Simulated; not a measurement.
# Tl3WS4: a trial structure relaxed

Where does this trial cell of Tl3WS4 go when cell and atoms are let free?

Computed with an electronic-structure code (DFT PBE, scalar-relativistic, plane waves, PAW, unless a step's input says otherwise).

1 further run of the same task is left out (set aside as unsound or not needed). Runs told in other sessions of the task aren't counted.

## 1. Starting point

The structure is cubic, space group P-43m (No. 215). Conventional cell: a = 6.300 Å, b = 6.300 Å, c = 6.300 Å, α = 90.00°, β = 90.00°, γ = 90.00°. Tl (site symmetry -42m) is surrounded by 4 S at 2.73 Å. Around W (site symmetry -43m) lie 4 S at 2.73 Å. Around S (site symmetry 3m) lie 3 Tl at 2.73 Å and 1 W at 2.73 Å.

Structure file:

```cif
data_structure
_symmetry_space_group_name_H-M 'P-43m'
_symmetry_Int_Tables_number 215
_cell_length_a 6.3003
_cell_length_b 6.3003
_cell_length_c 6.3003
_cell_angle_alpha 90.000
_cell_angle_beta 90.000
_cell_angle_gamma 90.000
_cell_volume 250.09
loop_
_atom_site_label
_atom_site_type_symbol
_atom_site_symmetry_multiplicity
_atom_site_Wyckoff_symbol
_atom_site_fract_x
_atom_site_fract_y
_atom_site_fract_z
_atom_site_occupancy
Tl1 Tl 3 c 0.00000 0.50000 0.50000 1
W1 W 1 a 0.00000 0.00000 0.00000 1
S1 S 4 e 0.25000 0.25000 0.75000 1
```

The cell is invented: ordered mixture on the cation sites of zinc blende (P-43m, No. 215). Lengths come from tabulated atomic sizes and are only a guess.

## 2. The guess as it stands, on a coarse mesh

Input file input.yaml:

```yaml
crystal:
  lattice:
    - [6.30033481, 0.0, 0.0]
    - [0.0, 6.30033481, 0.0]
    - [0.0, 0.0, 6.30033481]
  atoms:
    - { symbol: Tl, position: [0.0, 0.5, 0.5] }
    - { symbol: Tl, position: [0.5, 0.0, 0.5] }
    - { symbol: Tl, position: [0.5, 0.5, 0.0] }
    - { symbol: W, position: [0.0, 0.0, 0.0] }
    - { symbol: S, position: [0.25, 0.25, 0.75] }
    - { symbol: S, position: [0.25, 0.75, 0.25] }
    - { symbol: S, position: [0.75, 0.25, 0.25] }
    - { symbol: S, position: [0.75, 0.75, 0.75] }
basis:
  ecutwfc: 420
kpoints:
  mp_grid: { grid: [4, 4, 4] }
hamiltonian:
  xc: pbe
scf:
  occupations: { method: gaussian, width: 0.1 }
  lower_state_search: "off"
output:
  forces: true
  stress: true
  eigenvalues: true
```

On the command line:

```sh
dft run input.yaml --threads 1 --pin off --max-ram 2560MiB --backend cpu --events-out ev --progress --plain --runs-dir out
```

The log of the run, shortened:

```text
Warning: RAYON_NUM_THREADS=1 ignored (pool sized by the plan → 1); use --threads N
[...]
Pseudopotentials: kind: paw
Pseudopotential: Tl, paw, valence charge 13, recommended cutoff 420 eV (normal), Tl.paw
Pseudopotential: W, paw, valence charge 14, recommended cutoff 420 eV (normal), W.paw
Pseudopotential: S, paw, valence charge 6, recommended cutoff 420 eV (normal), S.paw
Functional definition: PBE
[...]
Crystal: 8 atoms, lattice volume = 250.087 Å³
Basis set: ecut = 420 eV, 4945 PW (Γ), exchange–correlation on 90×90×90 points (8 copies of the dense FFT grid, shifted against one another)
Bands: 47, of which v1, the nominal top of the filled ones, is band 39 counted from 1 (38 counted from 0)
Symmetry: 24 space group operations
Space group: P-43m (ITA 215), of the structure as read, at distance tolerance 6.3e-5 Å
k-points: 10 of 64 (time reversal used)
[...]
SCF iter   1: F=—  HF=-48322.583989 eV  |F-HF|=—  |Δ(HF+E_count)|=         —  Δρ=5.98e-3  dr2=4.65e-2  ethr=1.77e-3  ⟨swp⟩=6.3  Hψ=1720  notcnv=0
[...]
SCF iter   7: F=-48322.588592 eV  HF=-48322.588592 eV  |F-HF|=4.02e-9  |Δ(HF+E_count)|=   6.62e-8  Δρ=1.74e-6  dr2=1.15e-8  ethr=1.30e-10  ⟨swp⟩=9.7  Hψ=1959  notcnv=0
[...]
SCF converged after 7 iterations
Free energy (F): -48322.588592 eV
[...]
E sigma→0 (E₀):  -48322.575450 eV
Entropy (-TS):   -0.026285 eV (-3.286 meV/atom)
Fermi energy:    6.136816 eV
[...]
--- Forces (eV/Å), atoms counted from 1 ---
  atom   1  Tl    -0.00000000     0.00000000    -0.00000000
  atom   2  Tl    -0.00000000    -0.00000000     0.00000000
  atom   3  Tl    -0.00000000     0.00000000     0.00000000
  atom   4  W     -0.00000000    -0.00000000    -0.00000000
  atom   5  S     -1.93825766    -1.93825766     1.93825766
  atom   6  S     -1.93825766     1.93825766    -1.93825766
  atom   7  S      1.93825766    -1.93825766    -1.93825766
  atom   8  S      1.93825766     1.93825766     1.93825766
[...]
--- Stress (GPa, compression-positive) ---
       -2.179523      -0.000000       0.000000
       -0.000000      -2.179523      -0.000000
        0.000000      -0.000000      -2.179523
  P = ⅓ Tr σ = -2.1795 GPa (-21.795 kbar)
--- Band table (eV; the first three rows and the last of 10) ---
[...]
```

It took 16 s on 1 thread of Arm Neoverse N1, shared host; peak memory 0.44 GiB.

From the probe: pressure -2.2 GPa, largest force 3.36 eV/Å, gap on this mesh none (metal). A cheap, loose relaxation comes first.

## 3. Coarse relaxation

input.yaml: that of step 2 with these lines changed.

```diff
@@ -27 +27,9 @@
   eigenvalues: true
+  populations: true
+magnetization:
+  spin_polarized: true
+relax:
+  adjacent_minimum: "off"
+  f_tol: 0.04
+  max_steps: 70
+  cell: { stress_tol: 0.4 }
```

On the command line:

```sh
dft run input.yaml --threads 1 --pin off --max-ram 2560MiB --backend cpu --events-out ev --progress --plain --runs-dir out
```

The log of the run:

```text
Warning: RAYON_NUM_THREADS=1 ignored (pool sized by the plan → 1); use --threads N
band count auto-derived: 49 (N_el = 77.0; filled up to band 39; 47 by the electrons, moments and atoms)
Engine: dft, aarch64-unknown-linux-gnu
[... 5 set-up lines as earlier in the session ...]
  parameter kappa = 0.804
  parameter beta = 0.06672455060314922
  exchange = pbe_x(kappa = kappa, mu = beta*pi^2/3)
  correlation = pbe_c(beta = beta)
Crystal: 8 atoms, lattice volume = 250.087 Å³
Basis set: ecut = 420 eV, 4945 PW (Γ), exchange–correlation on 90×90×90 points (8 copies of the dense FFT grid, shifted against one another)
Bands: 49, of which v1, the nominal top of the filled ones, is band 39 counted from 1 (38 counted from 0)
[... 2 set-up lines as earlier in the session ...]
k-points: 10 of 64 (time reversal used)
Non-local potential: Tl, projectors of the file, l = 0: 2, l = 1: 2, l = 2: 2, l = 3: 1
Non-local potential: W, projectors of the file, l = 0: 3, l = 1: 2, l = 2: 2, l = 3: 1
Non-local potential: S, projectors of the file, l = 0: 2, l = 1: 2, l = 2: 2
PAW form: soft (Blöchl's): semilocal exchange-correlation on the pseudo side does not see the compensation charge
PAW one-centre angular grid: Tl, 590 points (default); XC on 64 Gauss nodes
PAW one-centre angular grid: W, 590 points (default); XC on 64 Gauss nodes
PAW one-centre angular grid: S, 110 points (default); XC on 64 Gauss nodes
Initial density: superposition of atomic densities (chi_scale 0.1, normalization cell, long waves kept (reshape's long-wave potential 0.04 eV rms))
Initial wavefunctions: pseudopotential atomic-orbital guess
Functional: x = pbe(κ = 0.804, μ = 0.2195149727645171), c = pbe(β = 0.06672455060314922)
SCF iter   1: F=—  HF=-48328.647468 eV  |F-HF|=—  |Δ(HF+E_count)|=         —  Δρ=3.58e-2 (↑3.58e-2 ↓3.58e-2)  dr2=5.41e1  dr2_m=0.00e0  M=0.000 μB ∫|m|=0.000 μB  β_m=0.30  ethr=3.10e-3  ⟨swp⟩=6.1  Hψ=1922  notcnv=0
preconditioner: auto → Kerker (q_TF=auto, 2.242 Å⁻¹)  [metal: Δε(μ)=0.036 eV  Ē_g=11.420 eV  σ=0.100 eV  W_gap=0.20  n_scr=56 (ndim 8)  ℏωp=19.5 eV  f_vac=0.013  D(μ)=10.14/eV (n_scr^D=80)]
spin=Collinear: Kerker preconditioning applied to the charge; magnetization (m = ρ↑ − ρ↓) channel mixes plain (no charge-response kernel on spin).
SCF iter   2: F=—  HF=-48323.149756 eV  |F-HF|=—  |Δ(HF+E_count)|=    5.50e0  Δρ=1.35e-2 (↑1.35e-2 ↓1.35e-2)  dr2=5.30e0  dr2_m=0.00e0  M=0.000 μB ∫|m|=0.000 μB  β_m=0.35  ethr=3.10e-3  ⟨swp⟩=3.1  Hψ=1082  notcnv=0  defer=26
SCF iter   3: F=—  HF=-48322.838911 eV  |F-HF|=—  |Δ(HF+E_count)|=   3.11e-1  Δρ=1.22e-2 (↑1.22e-2 ↓1.22e-2)  dr2=2.12e0  dr2_m=0.00e0  M=0.000 μB ∫|m|=0.000 μB  β_m=0.68  ethr=3.10e-3  ⟨swp⟩=2.7  Hψ=591  notcnv=0  defer=24
SCF iter   4: F=—  HF=-48323.481665 eV  |F-HF|=—  |Δ(HF+E_count)|=   6.43e-1  Δρ=1.84e-2 (↑1.84e-2 ↓1.84e-2)  dr2=1.30e1  dr2_m=0.00e0  M=0.000 μB ∫|m|=0.000 μB  β_m=0.52  ethr=2.75e-3  ⟨swp⟩=3.0  Hψ=1044  notcnv=0  defer=31  recentre
SCF iter   5: F=—  HF=-48322.617652 eV  |F-HF|=—  |Δ(HF+E_count)|=   8.64e-1  Δρ=5.21e-3 (↑5.21e-3 ↓5.21e-3)  dr2=1.01e0  dr2_m=0.00e0  M=0.000 μB ∫|m|=0.000 μB  β_m=0.76  ethr=2.75e-3  ⟨swp⟩=2.5  Hψ=623  notcnv=0  defer=30
SCF iter   6: F=—  HF=-48318.607770 eV  |F-HF|=—  |Δ(HF+E_count)|=    4.01e0  Δρ=4.05e-2 (↑4.05e-2 ↓3.18e-2)  dr2=1.40e0  dr2_m=2.74e0  M=6.969 μB ∫|m|=7.019 μB  ethr=1.31e-3  ⟨swp⟩=2.2  Hψ=555  notcnv=0  defer=29
Mixer restart at iter 6: flushing history
SCF iter   7: F=—  HF=-48322.283444 eV  |F-HF|=—  |Δ(HF+E_count)|=         —  Δρ=1.47e-2 (↑1.33e-2 ↓1.47e-2)  dr2=4.72e-1  dr2_m=2.94e-1  M=3.495 μB ∫|m|=3.663 μB  β_m=0.76  ethr=1.31e-3  ⟨swp⟩=4.8  Hψ=2498  notcnv=0  defer=57
SCF iter   8: F=—  HF=-48322.719333 eV  |F-HF|=—  |Δ(HF+E_count)|=   4.36e-1  Δρ=1.32e-2 (↑1.32e-2 ↓8.41e-3)  dr2=1.31e0  dr2_m=1.98e-1  M=2.179 μB ∫|m|=3.139 μB  β_m=0.79  ethr=6.13e-4  ⟨swp⟩=2.7  Hψ=2050  notcnv=0  defer=55
SCF iter   9: F=—  HF=-48322.804456 eV  |F-HF|=—  |Δ(HF+E_count)|=   8.51e-2  Δρ=5.95e-3 (↑5.95e-3 ↓3.81e-3)  dr2=6.33e-1  dr2_m=1.08e-2  M=2.314 μB ∫|m|=3.537 μB  β_m=0.70  ethr=6.13e-4  ⟨swp⟩=3.0  Hψ=1721  notcnv=0  defer=53
SCF iter  10: F=—  HF=-48322.776825 eV  |F-HF|=—  |Δ(HF+E_count)|=   2.76e-2  Δρ=1.38e-3 (↑1.38e-3 ↓1.33e-3)  dr2=3.06e-3  dr2_m=3.18e-3  M=1.855 μB ∫|m|=3.456 μB  β_m=0.85  ethr=6.13e-4  ⟨swp⟩=1.8  Hψ=1104  notcnv=0  defer=53
SCF iter  11: F=—  HF=-48322.782639 eV  |F-HF|=—  |Δ(HF+E_count)|=   5.81e-3  Δρ=5.97e-4 (↑5.97e-4 ↓4.94e-4)  dr2=9.04e-4  dr2_m=5.44e-4  M=1.767 μB ∫|m|=3.438 μB  β_m=0.89  ethr=3.98e-6  ⟨swp⟩=2.0  Hψ=1693  notcnv=0  defer=54
SCF iter  12: F=—  HF=-48322.783612 eV  |F-HF|=—  |Δ(HF+E_count)|=   9.73e-4  Δρ=2.46e-4 (↑2.46e-4 ↓1.67e-4)  dr2=2.19e-4  dr2_m=8.20e-5  M=1.736 μB ∫|m|=3.413 μB  β_m=0.94  ethr=1.17e-6  ⟨swp⟩=2.4  Hψ=1726  notcnv=0  defer=54
SCF iter  13: F=—  HF=-48322.783871 eV  |F-HF|=—  |Δ(HF+E_count)|=   2.60e-4  Δρ=6.95e-5 (↑6.95e-5 ↓3.30e-5)  dr2=3.54e-5  dr2_m=4.09e-6  M=1.728 μB ∫|m|=3.384 μB  β_m=0.97  ethr=2.84e-7  ⟨swp⟩=2.0  Hψ=1340  notcnv=0  defer=54
SCF iter  14: F=—  HF=-48322.783801 eV  |F-HF|=—  |Δ(HF+E_count)|=   7.09e-5  Δρ=1.61e-5 (↑7.75e-6 ↓1.61e-5)  dr2=2.34e-6  dr2_m=1.78e-7  M=1.730 μB ∫|m|=3.378 μB  β_m=0.99  ethr=4.59e-8  ⟨swp⟩=2.2  Hψ=1401  notcnv=0  defer=60
SCF iter  15: F=—  HF=-48322.783802 eV  |F-HF|=—  |Δ(HF+E_count)|=   1.85e-6  Δρ=2.70e-6 (↑2.70e-6 ↓2.55e-6)  dr2=2.01e-7  dr2_m=1.21e-9  M=1.729 μB ∫|m|=3.376 μB  β_m=0.99  ethr=3.04e-9  ⟨swp⟩=2.0  Hψ=1358  notcnv=0  defer=60
SCF iter  16: F=-48322.783803 eV  HF=-48322.783803 eV  |F-HF|=2.59e-8  |Δ(HF+E_count)|=   1.39e-7  Δρ=1.20e-6 (↑1.20e-6 ↓1.15e-6)  dr2=4.20e-8  dr2_m=6.59e-10  M=1.729 μB ∫|m|=3.376 μB  ethr=1.30e-10  ⟨swp⟩=11.4  Hψ=4320  notcnv=0
SCF 1 converged in 16 iterations: F = -48322.783803 eV  dr2 = 4.20e-8
relax step   1: F+E_penalty+E_count = -48322.78380256 eV  Δ(F+E_penalty+E_count) = +0.000e0 eV  max|allowed force component| = 1.707e0 eV/Å  Δτ_max = 0.0000 Å  P = -1.585 GPa  Ω = 250.087 Å³  (16 SCF iters, dr2 threshold 1.00e-7 eV, accepted)
[... from here on, the SCF cycles and remarks between the steps are left out ...]
relax step   2: F+E_penalty+E_count = -48325.28565339 eV  Δ(F+E_penalty+E_count) = -2.502e0 eV  max|allowed force component| = 1.857e0 eV/Å  Δτ_max = 0.1950 Å  P = -1.274 GPa  Ω = 246.970 Å³  energy of the carried Pulay correction = +4.589e-4 eV  (11 SCF iters, dr2 threshold 8.00e-7 eV, accepted)
relax step   3: F+E_penalty+E_count = -48327.43149756 eV  Δ(F+E_penalty+E_count) = -2.146e0 eV  max|allowed force component| = 1.088e0 eV/Å  Δτ_max = 0.1951 Å  P = +1.438 GPa  Ω = 244.631 Å³  energy of the carried Pulay correction = +8.071e-4 eV  (13 SCF iters, dr2 threshold 8.00e-7 eV, accepted)
relax step   4: F+E_penalty+E_count = -48328.07330593 eV  Δ(F+E_penalty+E_count) = -6.418e-1 eV  max|allowed force component| = 6.909e-1 eV/Å  Δτ_max = 0.1948 Å  P = +4.290 GPa  Ω = 259.544 Å³  energy of the carried Pulay correction = -1.358e-3 eV  (8 SCF iters, dr2 threshold 8.00e-7 eV, accepted)
relax step   5: F+E_penalty+E_count = -48328.35591567 eV  Δ(F+E_penalty+E_count) = -2.826e-1 eV  max|allowed force component| = 2.727e-1 eV/Å  Δτ_max = 0.0039 Å  P = -0.967 GPa  Ω = 293.093 Å³  energy of the carried Pulay correction = -5.796e-3 eV  (7 SCF iters, dr2 threshold 8.00e-7 eV, accepted)
relax step   6: F+E_penalty+E_count = -48328.38368954 eV  Δ(F+E_penalty+E_count) = -2.777e-2 eV  max|allowed force component| = 2.619e-2 eV/Å  Δτ_max = 0.0135 Å  P = -0.122 GPa  Ω = 289.508 Å³  energy of the carried Pulay correction = -5.348e-3 eV  (7 SCF iters, dr2 threshold 8.00e-7 eV, accepted)
relax step   7: F+E_penalty+E_count = -48328.38793319 eV  Δ(F+E_penalty+E_count) = -4.244e-3 eV  max|allowed force component| = 2.654e-2 eV/Å  Δτ_max = 0.0000 Å  P = -0.129 GPa  Ω = 289.508 Å³  stress off target by 1.29e-1 GPa  SCF on the basis re-selected at this cell (its energy is not comparable with the rows above)  (7 SCF iters)
basis re-selected at this cell: Δ(F+E_penalty+E_count) = -4.244e-3 eV, ΔP = -0.007 GPa vs the last step (what re-selecting the basis moved, of the pressure what is left beyond the Pulay correction that the steps carried, after the strain that the cell walked since its last selection, with what the two solves' SCF thresholds leave and, on support functions, any second-order correction that the steps lacked; it is no measure of the basis error at this ecutwfc). This SCF's stress stands 1.29e-1 GPa from its target on what of the cell is left free (relax.cell.stress_tol is 4.00e-1 GPa) and its largest allowed force component is 2.65e-2 eV/Å (relax.f_tol is 4.00e-2 eV/Å): within both
SCF converged after 7 iterations
Magnetization: 0.0000 μB (38.5000 up, 38.5000 down)
Absolute magnetization: 0.0000 μB (∫|ρ↑−ρ↓|, with the PAW one-centre terms)
Spin contamination: 0.0000 ħ² per cell (⟨S²⟩ above its minimum at these occupations)
Per-site moments (μB) at R_I (Å): [(6.636588194545216e-10, 1.2921814734241572), (6.636588000156029e-10, 1.2921814734241572), (6.636589029749524e-10, 1.2921814734241572), (4.589803531708845e-9, 0.9207879886426629), (-2.8592068564697877e-9, 0.9207879886426633), (-2.8592068118498486e-9, 0.9207879886426631), (-2.8592067691458156e-9, 0.9207879886426631), (-2.8592069040408777e-9, 0.9207879886426629)]
Free energy (F): -48328.387933 eV
Harris-Foulkes:  -48328.387933 eV  (|F-HF|=3.20e-10)
Internal energy: -48328.365929 eV  (E = F + TS)
E sigma→0 (E₀):  -48328.376931 eV
Entropy (-TS):   -0.022005 eV (-2.751 meV/atom)
Fermi energy:    5.143948 eV
--- Per-component energies (eV) ---
  E_band       = -576.202377
  E_kinetic    = 1865.556829
  E_local      = -6174.550203  (includes V_loc(G=0)·N_el)
  E_nonlocal   = 1068.912709
  E_hartree    = 2312.906809
  E_xc         = -1343.560281
  E_vxc        = -1007.912863  (∫ρ·V_xc dr)
  E_paw        = -41450.587908  (= ΣΔE_a)
  E_vpaw       = -954.022661  (= ΣTr[D̂ρ^β])
  E_aug_tail   = 0.000051  (compensation charges beyond the density's cutoff)
  E_ewald      = -4607.043934
  E_smearing   = -0.022005  (= −TS)
  E_closure    = -0.000000  (closes the sum)
  Σ components = -48328.387933   (vs F -48328.387933, Δ=0.00e0)
--- Forces (eV/Å), atoms counted from 1 ---
  atom   1  Tl    -0.00000000    -0.00000000     0.00000000
  atom   2  Tl    -0.00000000     0.00000000     0.00000000
  atom   3  Tl     0.00000000    -0.00000000     0.00000000
  atom   4  W      0.00000000    -0.00000000     0.00000000
  atom   5  S     -0.02654051    -0.02654051     0.02654051
  atom   6  S     -0.02654051     0.02654051    -0.02654051
  atom   7  S      0.02654051    -0.02654051    -0.02654051
  atom   8  S      0.02654051     0.02654051     0.02654051
  max |Σ_I F_I| component: 9.02e-17 eV/Å
--- Stress (GPa, compression-positive) ---
       -0.129301      -0.000000       0.000000
       -0.000000      -0.129301      -0.000000
        0.000000      -0.000000      -0.129301
  P = ⅓ Tr σ = -0.1293 GPa (-1.293 kbar)
--- Band table (eV; the first three rows and the last of 20) ---
  k-point 0 ↑: bands = ["-70.0559", "-34.3600", "-34.3600", "-34.3600", "-8.4896", "-7.9074", "-7.9074", "-7.9074", "-6.7365", "-6.7246", "-6.7246", "-6.7226", "-6.7226", "-6.7226", "-6.6937", "-6.6937", "-6.6937", "-6.6583", "-6.6583", "-6.6250", "-6.5623", "-6.5623", "-6.5623", "-1.7638", "-1.2820", "-1.2820", "0.4835", "0.4835", "0.4835", "1.3748", "1.5751", "1.5751", "1.8911", "1.8911", "1.8911", "2.1647", "2.1647", "2.1647", "6.2744", "6.2744", "6.2744", "6.3147", "6.3147", "6.7803", "6.7803", "6.7803", "8.2559", "8.2559", "8.2559"]
[... 3 lines left out ...]
--- Relaxed structure (6 steps of the walk, 6 accepted, 1 SCFs on fresh bases) ---
  F+E_penalty+E_count = -48328.38793319 eV   max|allowed force component| = 2.654e-2 eV/Å   (the final SCF, on the basis selected at the relaxed cell)
  cell:  # Å, volume = 289.5083 Å³
    - [6.615362550481217, 3.851859888774471e-33, 2.888894916580854e-33]
    - [3.851859888774471e-33, 6.615362550481217, -7.390756161586016e-33]
    - [1.4765462906968805e-33, -7.390756161586016e-33, 6.615362550481217]
  atoms:
    - { symbol: Tl, position: [-8.0880625623162455e-19, 0.5000000000000001, 0.5000000000000001] }
    - { symbol: Tl, position: [0.5000000000000001, 8.604321874804674e-21, 0.5000000000000001] }
    - { symbol: Tl, position: [0.5000000000000001, 0.5000000000000001, 8.518278656056451e-19] }
    - { symbol: W, position: [-8.088062562316221e-19, 8.60432187480395e-21, 8.518278656056452e-19] }
    - { symbol: S, position: [0.19481456128187186, 0.19481456128187186, 0.8051854387181283] }
    - { symbol: S, position: [0.19481456128187186, 0.8051854387181283, 0.1948145612818718] }
    - { symbol: S, position: [0.8051854387181283, 0.19481456128187186, 0.1948145612818718] }
    - { symbol: S, position: [0.8051854387181283, 0.8051854387181283, 0.8051854387181283] }
--- Löwdin populations: 8 sites ---
  site symbol       q [e]    m [muB]
     0     Tl     12.8126     0.0000
     1     Tl     12.8126     0.0000
     2     Tl     12.8126     0.0000
     3      W     13.2476     0.0000
     4      S      6.2682    -0.0000
     5      S      6.2682    -0.0000
     6      S      6.2682    -0.0000
     7      S      6.2682    -0.0000
  spilling = 0.003141 (of n_electrons = 77.000000)
```

Run time: 5.9 min. Hardware: 1 thread of Arm Neoverse N1, shared host; peak memory 0.58 GiB.

The steps of the relaxation:

| step | E - E(step 1) (eV/cell) | largest force component (eV/Å) | pressure (GPa) | volume (Å³) |
| --- | --- | --- | --- | --- |
| 1 | 0.0000 | 1.7072 | -1.59 | 250.09 |
| 2 | -2.5019 | 1.8574 | -1.27 | 246.97 |
| 3 | -4.6477 | 1.0880 | 1.44 | 244.63 |
| 4 | -5.2895 | 0.6909 | 4.29 | 259.54 |
| 5 | -5.5721 | 0.2727 | -0.97 | 293.09 |
| 6 | -5.5999 | 0.0262 | -0.12 | 289.51 |
| 7 | -5.6041 | 0.0265 | -0.13 | 289.51 |

Step 1 is the start. Step 7 repeats the geometry before it on a plane-wave basis chosen anew for that cell, so its energy need not be comparable with the rows above.

|  | before | after | change |
| --- | --- | --- | --- |
| a (Å) | 6.300 | 6.615 | +5.0 % |
| b (Å) | 6.300 | 6.615 | +5.0 % |
| c (Å) | 6.300 | 6.615 | +5.0 % |
| volume (Å³/atom) | 31.26 | 36.19 | +15.8 % |
| shortest distance (Å) | 2.728 | 2.232 | -18.2 % |
| space group (0.01 Å) | P-43m | P-43m | same |


The run keeps the 24 symmetry operations of the start, so it could not have lowered the symmetry.

Site by site:

```
atom  Löwdin electrons
 Tl1             12.81
 Tl2             12.81
 Tl3             12.81
  W4             13.25
  S5              6.27
  S6              6.27
  S7              6.27
  S8              6.27
```

The Löwdin counts miss 0.24 of the 77 electrons, which the atomic orbitals do not span, so they are no charges.

[end of part 1 of 2]
